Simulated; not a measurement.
# Taking charge from the 6s level of Fm⁺ in fractions

An exercise on one series of results from a longer session: the logs are not shown, and one member is left open.

Method: Dirac Kohn-Sham, PBE, spin-unpolarised, spherical densities, finite nucleus; open shells are shared between the two j in proportion to 2j + 1. Code: a radial shooting solver on a logarithmic mesh, Libxc functionals.

## What is computed

```
element            : fermium (Z = 100)
charge             : +1
electrons          : 99
configuration      : [Rn] 5f12 7s1
nuclear rms radius : 5.8852 fm
```

Outer shells as boxes (Hund's rule):

Fm⁺
```
[Rn] core
5f [↑↓][↑↓][↑↓][↑↓][↑↓][↑ ][↑ ]
7s [↑ ]
```

Set-up of the first run:

The run's settings:

```text
Z 100
configuration [Rn] 5f12 7s1
relativity Dirac
functional pbe,pbe
spin unpolarised
j_filling average
nucleus finite rms 5.8852 fm
c 137.035999084
```

Among the steps run: Start: [Rn] 5f12 7s1.

One table of the session follows, with a row left open; its other results are not shown here.

It belongs to the step «Start: [Rn] 5f12 7s1». Radial moments (bohr):

| level | <r> | outermost maximum (interpolated) | 90 % within | nodes |
| --- | --- | --- | --- | --- |
| 5d3/2 | 0.7281 | 0.666 | 1.06 | 2 |
| 5d5/2 | 0.7561 | 0.689 | 1.10 | 2 |
| 6s1/2 | 1.256 | 1.14 | 1.79 | 5 |
| 6p1/2 | 1.402 | 1.24 | 2.03 | 4 |
| 6p3/2 | 1.689 | 1.46 | 2.47 | 4 |
| 5f5/2 | ? | ? | ? | ? |
| 5f7/2 | 1.144 | 0.835 | 1.86 | 1 |
| 7s1/2 | 3.502 | 3.03 | 5.10 | 6 |

Q: Estimate the row for 5f5/2 from the others.

**Answer.** <r>: 1.098; outermost maximum (interpolated): 0.818; 90 % within: 1.77; nodes: 1. In the column «<r>» it lies between 5d5/2 (0.7561) and 5f7/2 (1.144).

Timing: 11 timed runs behind this took 0.27 to 0.3 s of wall time each (median 0.29 s), on one thread (processor not recorded).
